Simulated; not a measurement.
# PbSe: energies, forces and stress near the listed structure

A set of self-consistent runs on PbSe under random distortions, further strains and shifts, swapped elements, distortions that keep the symmetry, to map its energy surface near the listed cell.

Program: an electronic-structure code. Level of theory: DFT PBE, scalar-relativistic, plane waves, PAW. These are calculated values, not measurements.

## Step 1: The structure to begin with

The structure is orthorhombic, space group Fmm2 (No. 42). Conventional cell: a = 6.236 Å, b = 24.002 Å, c = 6.251 Å, α = 90.00°, β = 90.00°, γ = 90.00°. Pb (site symmetry m) has 5 Se at 2.83 to 3.21 Å as nearest neighbours. Se (site symmetry m) has 5 Pb at 2.83 to 3.21 Å as nearest neighbours.

Coordinates:

```xyz
4
Lattice="0.0000 12.0008 3.1254 3.1182 0.0000 3.1254 3.1182 12.0008 0.0000" Properties=species:S:1:pos:R:3 pbc="T T T"
Pb    3.1182    4.6259    3.1129
Pb    3.1182   19.3757    3.1129
Se    3.1181   16.5472    3.0317
Se    3.1181    7.4544    3.0317
```

The structure comes from the Materials Project (structure only).

## Step 2: One element swapped, cell strained: Pb → Si, first probe

The change: Si takes all sites of Pb, and lengths are scaled by 0.921 as a first guess of the size; strain xx, yy, zz, yz, xz, xy = +1.8, +1.8, +1.8, +0.0, +0.0, +0.0 %.

input.yaml reads:

```yaml
crystal:
  lattice:
    - [0.0, 11.2481278353, 2.9294192127]
    - [2.9225854927, 0.0, 2.9294192127]
    - [2.9225854927, 11.2481278353, 0.0]
  atoms:
    - { symbol: Si, position: [0.19073, 0.805267, 0.194733] }
    - { symbol: Si, position: [0.805267, 0.19073, 0.80927] }
    - { symbol: Se, position: [0.674423, 0.295581, 0.704419] }
    - { symbol: Se, position: [0.295581, 0.674423, 0.325577] }
basis:
  ecutwfc: 420
kpoints:
  mp_grid: { grid: [4, 4, 4] }
hamiltonian:
  xc: pbe
scf:
  occupations: { method: gaussian, width: 0.1 }
output:
  forces: true
  stress: true
  eigenvalues: true
```

The run is started by

```sh
$ dft run input.yaml --threads 1 --pin off --max-ram 1331MiB --backend cpu --events-out ev --progress --plain --runs-dir out
```

Output, shortened:

```text
[...]
SCF converged after 7 iterations
Free energy (F): -12208.875737 eV
[...]
E sigma→0 (E₀):  -12208.875737 eV
Fermi energy:    1.404236 eV
[...]
--- Forces (eV/Å), atoms counted from 1 ---
  atom   1  Si     0.00000000     1.27382078     0.20631302
  atom   2  Si     0.00000000    -1.27382078     0.20631302
  atom   3  Se     0.00000000     1.08054817    -0.20631650
  atom   4  Se     0.00000000    -1.08054817    -0.20631650
[...]
--- Stress (GPa, compression-positive) ---
       -3.623401       0.000000       0.000000
        0.000000      -5.180787       0.000000
        0.000000       0.000000      -3.750054
  P = ⅓ Tr σ = -4.1847 GPa (-41.847 kbar)
--- Band table (eV; the first three rows and the last of 18) ---
  k-point 0: bands = ["-46.5122", "-46.5121", "-46.5120", "-46.5119", "-46.5005", "-46.5003", "-46.4988", "-46.4986", "-46.4961", "-46.4960", "-12.4368", "-11.4715", "-5.2339", "-4.4711", "-2.4863", "-2.1001", "-2.0868", "-0.8677", "-0.8587", "0.1957", "2.2929", "4.4558", "4.7674", "4.7697"]
[...]
```

It took 3 s on 1 thread of an x86-64 CPU, shared host; peak memory 0.48 GiB.

## Step 3: Substitution of an element, cell strained: Pb → Si

Changes to input.yaml since step 2:

```diff
@@ -13,3 +13,3 @@
 kpoints:
-  mp_grid: { grid: [4, 4, 4] }
+  mp_grid: { grid: [8, 8, 8] }
 hamiltonian:
@@ -17,3 +17,3 @@
 scf:
-  occupations: { method: gaussian, width: 0.1 }
+  occupations: { method: gaussian, width: 0.02 }
 output:
```

The run is started by

```sh
$ dft run input.yaml --threads 1 --pin off --max-ram 1331MiB --backend cpu --events-out ev --progress --plain --runs-dir out
```

Output, shortened:

```text
Warning: RAYON_NUM_THREADS=1 ignored (pool sized by the plan → 1); use --threads N
[...]
Pseudopotentials: kind: paw
Pseudopotential: Si, paw, valence charge 4, recommended cutoff 420 eV (normal), Si.paw
Pseudopotential: Se, paw, valence charge 16, recommended cutoff 420 eV (normal), Se.paw
Functional definition: PBE
[...]
Crystal: 4 atoms, lattice volume = 192.601 Å³
Basis set: ecut = 420 eV, 3753 PW (Γ), FFT grids on a1−a3, a2, a3, exchange–correlation on 60×60×160 points (8 copies of the dense FFT grid, shifted against one another)
Bands: 24, of which v1, the nominal top of the filled ones, is band 20 counted from 1 (19 counted from 0)
Symmetry: 4 space group operations
Space group: Fmm2 (ITA 42), of the structure as read, at distance tolerance 5.8e-5 Å
k-points: 95 of 512 (time reversal used)
[...]
SCF iter   1: F=—  HF=-12208.849509 eV  |F-HF|=—  |Δ(HF+E_count)|=         —  Δρ=2.49e-3  dr2=3.69e-2  ethr=1.77e-3  ⟨swp⟩=7.9  Hψ=11072  notcnv=0
[...]
SCF iter   7: F=-12208.840604 eV  HF=-12208.840604 eV  |F-HF|=1.28e-8  |Δ(HF+E_count)|=   3.15e-7  Δρ=2.27e-6  dr2=9.84e-9  ethr=2.50e-10  ⟨swp⟩=7.0  Hψ=10185  notcnv=0
[...]
SCF converged after 7 iterations
Free energy (F): -12208.840604 eV
[...]
E sigma→0 (E₀):  -12208.840604 eV
Fermi energy:    1.451794 eV
[...]
--- Forces (eV/Å), atoms counted from 1 ---
  atom   1  Si     0.00000000     1.19391649     0.19694063
  atom   2  Si     0.00000000    -1.19391649     0.19694063
  atom   3  Se     0.00000000     1.00578504    -0.19694132
  atom   4  Se     0.00000000    -1.00578504    -0.19694132
[...]
--- Stress (GPa, compression-positive) ---
       -3.564951       0.000000       0.000000
        0.000000      -4.840115       0.000000
        0.000000       0.000000      -3.683765
  P = ⅓ Tr σ = -4.0296 GPa (-40.296 kbar)
--- Band table (eV; the first three rows and the last of 95) ---
[... band rows left out ...]
[...]
```

Wall time 16 s (1 thread of an x86-64 CPU, shared host); peak memory 0.73 GiB.

## Step 4: A distortion of lower symmetry

Against the listed cell: strain xx, yy, zz, yz, xz, xy = -1.6, -2.8, +0.8, +0.0, +4.0, +0.0 %; atoms moved by 0.25 Å root mean square, at most 0.25 Å.

input.yaml reads:

```yaml
crystal:
  lattice:
    - [0.12501768, 11.664896636, 3.1516644584]
    - [3.1935588976, 0.0, 3.2763904984]
    - [3.0685412176, 11.664896636, 0.12472604]
  atoms:
    - { symbol: Pb, position: [0.2055848211, 0.7659145744, 0.16959347] }
    - { symbol: Pb, position: [0.83040653, 0.1410928655, 0.7944151789] }
    - { symbol: Se, position: [0.6489675753, 0.3455340291, 0.7189579264] }
    - { symbol: Se, position: [0.2810420736, 0.7134595309, 0.3510324247] }
basis:
  ecutwfc: 420
kpoints:
  mp_grid: { grid: [6, 6, 6] }
hamiltonian:
  xc: pbe
scf:
  occupations: { method: gaussian, width: 0.02 }
output:
  forces: true
  stress: true
  eigenvalues: true
```

The run is started by

```sh
$ dft run input.yaml --threads 1 --pin off --max-ram 1331MiB --backend cpu --events-out ev --progress --plain --runs-dir out
```

Output, shortened:

```text
Warning: RAYON_NUM_THREADS=1 ignored (pool sized by the plan → 1); use --threads N
[...]
[... 1 set-up line as earlier in the session ...]
Pseudopotential: Pb, paw, valence charge 14, recommended cutoff 420 eV (normal), Pb.paw
[... 2 set-up lines as earlier in the session ...]
[...]
Crystal: 4 atoms, lattice volume = 225.259 Å³
Basis set: ecut = 420 eV, 4409 PW (Γ), FFT grids on a1−a3, a2, a3, exchange–correlation on 60×64×162 points (8 copies of the dense FFT grid, shifted against one another)
Bands: 36, of which v1, the nominal top of the filled ones, is band 30 counted from 1 (29 counted from 0)
Symmetry: 2 space group operations
Space group: Cm (ITA 8), of the structure as read, at distance tolerance 6.1e-5 Å
k-points: 68 of 216 (time reversal used)
[...]
SCF iter   1: F=—  HF=-34752.614589 eV  |F-HF|=—  |Δ(HF+E_count)|=         —  Δρ=1.18e-3  dr2=5.26e-3  ethr=1.77e-3  ⟨swp⟩=8.1  Hψ=11372  notcnv=0  defer=1
[...]
SCF iter   6: F=-34752.613877 eV  HF=-34752.613877 eV  |F-HF|=6.14e-8  |Δ(HF+E_count)|=   2.33e-7  Δρ=5.31e-6  dr2=6.78e-8  ethr=1.67e-10  ⟨swp⟩=8.3  Hψ=12198  notcnv=0
[...]
SCF converged after 6 iterations
Free energy (F): -34752.613877 eV
[...]
E sigma→0 (E₀):  -34752.613877 eV
Fermi energy:    2.852250 eV
[...]
--- Forces (eV/Å), atoms counted from 1 ---
  atom   1  Pb     0.90128201     0.31475934    -0.04998961
  atom   2  Pb     0.90128201    -0.31475934    -0.04998961
  atom   3  Se    -0.90130801     0.33157167     0.04997894
  atom   4  Se    -0.90130801    -0.33157167     0.04997894
[...]
--- Stress (GPa, compression-positive) ---
        3.995699      -0.000000      -0.428624
       -0.000000      -1.378959      -0.000000
       -0.428624      -0.000000      -0.646804
  P = ⅓ Tr σ = 0.6566 GPa (6.566 kbar)
--- Band table (eV; the first three rows and the last of 68) ---
[...]
```

Run time: 16 s. Hardware: 1 thread of an x86-64 CPU, shared host; peak memory 0.77 GiB.

Sizes of the forces (eV/Å): Pb1 0.96, Pb2 0.96, Se3 0.96, Se4 0.96.

## Step 5: Random moves and strain, cell strained

Against the listed cell: strain xx, yy, zz, yz, xz, xy = -1.7, +3.2, +1.9, -3.0, +0.3, +0.5 %; atoms moved by 0.03 Å root mean square, at most 0.05 Å.

input.yaml reads:

```yaml
crystal:
  lattice:
    - [0.0716203953, 12.2947815557, 2.8250514634]
    - [3.0723960832, -0.0773306042, 3.193432078]
    - [3.1272641094, 12.4049774715, -0.3516673253]
  atoms:
    - { symbol: Pb, position: [0.190852323, 0.8047319354, 0.1937190697] }
    - { symbol: Pb, position: [0.8037691, 0.190848895, 0.8093146634] }
    - { symbol: Se, position: [0.667797222, 0.2928513013, 0.7109297857] }
    - { symbol: Se, position: [0.3035839548, 0.6775704681, 0.3200338814] }
basis:
  ecutwfc: 420
kpoints:
  mp_grid: { grid: [6, 6, 6] }
hamiltonian:
  xc: pbe
scf:
  occupations: { method: gaussian, width: 0.02 }
output:
  forces: true
  stress: true
  eigenvalues: true
```

The run is started by

```sh
$ dft run input.yaml --threads 1 --pin off --max-ram 1331MiB --backend cpu --events-out ev --progress --plain --runs-dir out
```

Output, shortened:

```text
Warning: RAYON_NUM_THREADS=1 ignored (pool sized by the plan → 1); use --threads N
[...]
[... 4 set-up lines as earlier in the session ...]
[...]
Crystal: 4 atoms, lattice volume = 241.588 Å³
Basis set: ecut = 420 eV, 4747 PW (Γ), FFT grids on a1−a3, a2, a1, exchange–correlation on 60×60×180 points (8 copies of the dense FFT grid, shifted against one another)
Bands: 36, of which v1, the nominal top of the filled ones, is band 30 counted from 1 (29 counted from 0)
Symmetry: 1 space group operations
Space group: P1 (ITA 1), of the structure as read, at distance tolerance 6.2e-5 Å
k-points: 112 of 216 (time reversal used)
[...]
SCF iter   1: F=—  HF=-34752.882875 eV  |F-HF|=—  |Δ(HF+E_count)|=         —  Δρ=1.34e-3  dr2=1.73e-2  ethr=1.77e-3  ⟨swp⟩=8.3  Hψ=18155  notcnv=0
[...]
SCF iter   7: F=-34752.877398 eV  HF=-34752.877398 eV  |F-HF|=5.43e-9  |Δ(HF+E_count)|=   6.81e-7  Δρ=3.16e-6  dr2=3.25e-8  ethr=1.67e-10  ⟨swp⟩=9.6  Hψ=18665  notcnv=0
[...]
SCF converged after 7 iterations
Free energy (F): -34752.877398 eV
[...]
E sigma→0 (E₀):  -34752.877398 eV
Fermi energy:    2.306689 eV
[...]
--- Forces (eV/Å), atoms counted from 1 ---
  atom   1  Pb     0.02183943     0.42986638    -0.01825938
  atom   2  Pb    -0.01317751    -0.19179666     0.06401566
  atom   3  Se    -0.00168475     0.19504529    -0.10915069
  atom   4  Se    -0.00697790    -0.43308109     0.06340016
[...]
--- Stress (GPa, compression-positive) ---
        0.642106      -0.033314      -0.050982
       -0.033314      -1.227868       0.284243
       -0.050982       0.284243      -1.186190
  P = ⅓ Tr σ = -0.5907 GPa (-5.907 kbar)
--- Band table (eV; the first three rows and the last of 112) ---
[...]
```

Wall time 28 s (1 thread of an x86-64 CPU, shared host); peak memory 0.98 GiB.

## Step 6: A distortion that keeps the symmetry

Against the listed cell: strain xx, yy, zz, yz, xz, xy = -7.6, -4.6, +2.9, +0.0, +0.0, +0.0 %; atoms moved by 0.10 Å root mean square, at most 0.14 Å.

input.yaml reads:

```yaml
crystal:
  lattice:
    - [0.0, 11.4518824537, 3.2163923622]
    - [2.8810156165, 0.0, 3.2163923622]
    - [2.8810156165, 11.4518824537, 0.0]
  atoms:
    - { symbol: Pb, position: [0.1845558744, 0.8007102221, 0.1992897779] }
    - { symbol: Pb, position: [0.8007102221, 0.1845558744, 0.8154441256] }
    - { symbol: Se, position: [0.6852801208, 0.2954547827, 0.7045452173] }
    - { symbol: Se, position: [0.2954547827, 0.6852801208, 0.3147198792] }
basis:
  ecutwfc: 420
kpoints:
  mp_grid: { grid: [6, 6, 6] }
hamiltonian:
  xc: pbe
scf:
  occupations: { method: gaussian, width: 0.02 }
output:
  forces: true
  stress: true
  eigenvalues: true
```

The run is started by

```sh
$ dft run input.yaml --threads 1 --pin off --max-ram 1331MiB --backend cpu --events-out ev --progress --plain --runs-dir out
```

Output, shortened:

```text
Warning: RAYON_NUM_THREADS=1 ignored (pool sized by the plan → 1); use --threads N
[...]
[... 4 set-up lines as earlier in the session ...]
[...]
Crystal: 4 atoms, lattice volume = 212.237 Å³
Basis set: ecut = 420 eV, 4149 PW (Γ), FFT grids on a1−a3, a2, a3, exchange–correlation on 60×60×160 points (8 copies of the dense FFT grid, shifted against one another)
Bands: 36, of which v1, the nominal top of the filled ones, is band 30 counted from 1 (29 counted from 0)
[... 1 set-up line as earlier in the session ...]
Space group: Fmm2 (ITA 42), of the structure as read, at distance tolerance 6.0e-5 Å
k-points: 46 of 216 (time reversal used)
[...]
SCF iter   1: F=—  HF=-34752.269107 eV  |F-HF|=—  |Δ(HF+E_count)|=         —  Δρ=1.12e-3  dr2=1.25e-2  ethr=1.77e-3  ⟨swp⟩=8.8  Hψ=8027  notcnv=0
[...]
SCF iter   7: F=-34752.266305 eV  HF=-34752.266305 eV  |F-HF|=1.79e-8  |Δ(HF+E_count)|=   2.55e-7  Δρ=2.46e-6  dr2=2.17e-8  ethr=1.67e-10  ⟨swp⟩=9.5  Hψ=7509  notcnv=0
[...]
SCF converged after 7 iterations
Free energy (F): -34752.266305 eV
[...]
E sigma→0 (E₀):  -34752.266305 eV
Fermi energy:    3.402727 eV
[...]
--- Forces (eV/Å), atoms counted from 1 ---
  atom   1  Pb     0.00000000    -1.63898794     0.01303123
  atom   2  Pb     0.00000000     1.63898794     0.01303123
  atom   3  Se     0.00000000    -1.52108179    -0.01303161
  atom   4  Se     0.00000000     1.52108179    -0.01303161
[...]
--- Stress (GPa, compression-positive) ---
        7.701848      -0.000000      -0.000000
       -0.000000       6.188537       0.000000
       -0.000000       0.000000      -0.451473
  P = ⅓ Tr σ = 4.4796 GPa (44.796 kbar)
--- Band table (eV; the first three rows and the last of 46) ---
[...]
```

It took 11 s on 1 thread of an x86-64 CPU, shared host; peak memory 0.66 GiB.

## Step 7: Summary of results

| step | case | energy (meV/atom) | pressure (GPa) | largest force (eV/Å) | gap on the mesh (eV) |
| --- | --- | --- | --- | --- | --- |
| 3 | substitution of an element, cell strained: Pb → Si | n/a | -4.0 | 1.21 | 0.91 |
| 4 | a distortion of lower symmetry | +0.0 | 0.7 | 0.96 | 1.35 |
| 5 | random moves and strain, cell strained | -65.9 | -0.6 | 0.44 | 1.29 |
| 6 | a distortion that keeps the symmetry | +86.9 | 4.5 | 1.64 | 1.46 |

Energies are counted from step 4, with the smearing taken to zero. Other atoms or functionals have another zero of energy (n/a). 

What this shows: Among the distorted cells of the listed formula and level the largest force, 1.64 eV/Å, comes in step 6, shared by 2 atoms. Among the distorted cells of the listed formula and level the gap runs from 1.29 eV to 1.46 eV. Spin-orbit coupling is left out, which matters for the bands of Pb.

These are semilocal Kohn-Sham gaps, which aren't the measured quantity. Such gaps usually fall short of the measured ones; spin-orbit coupling, left out here, narrows gaps with Pb, so the two errors partly cancel.
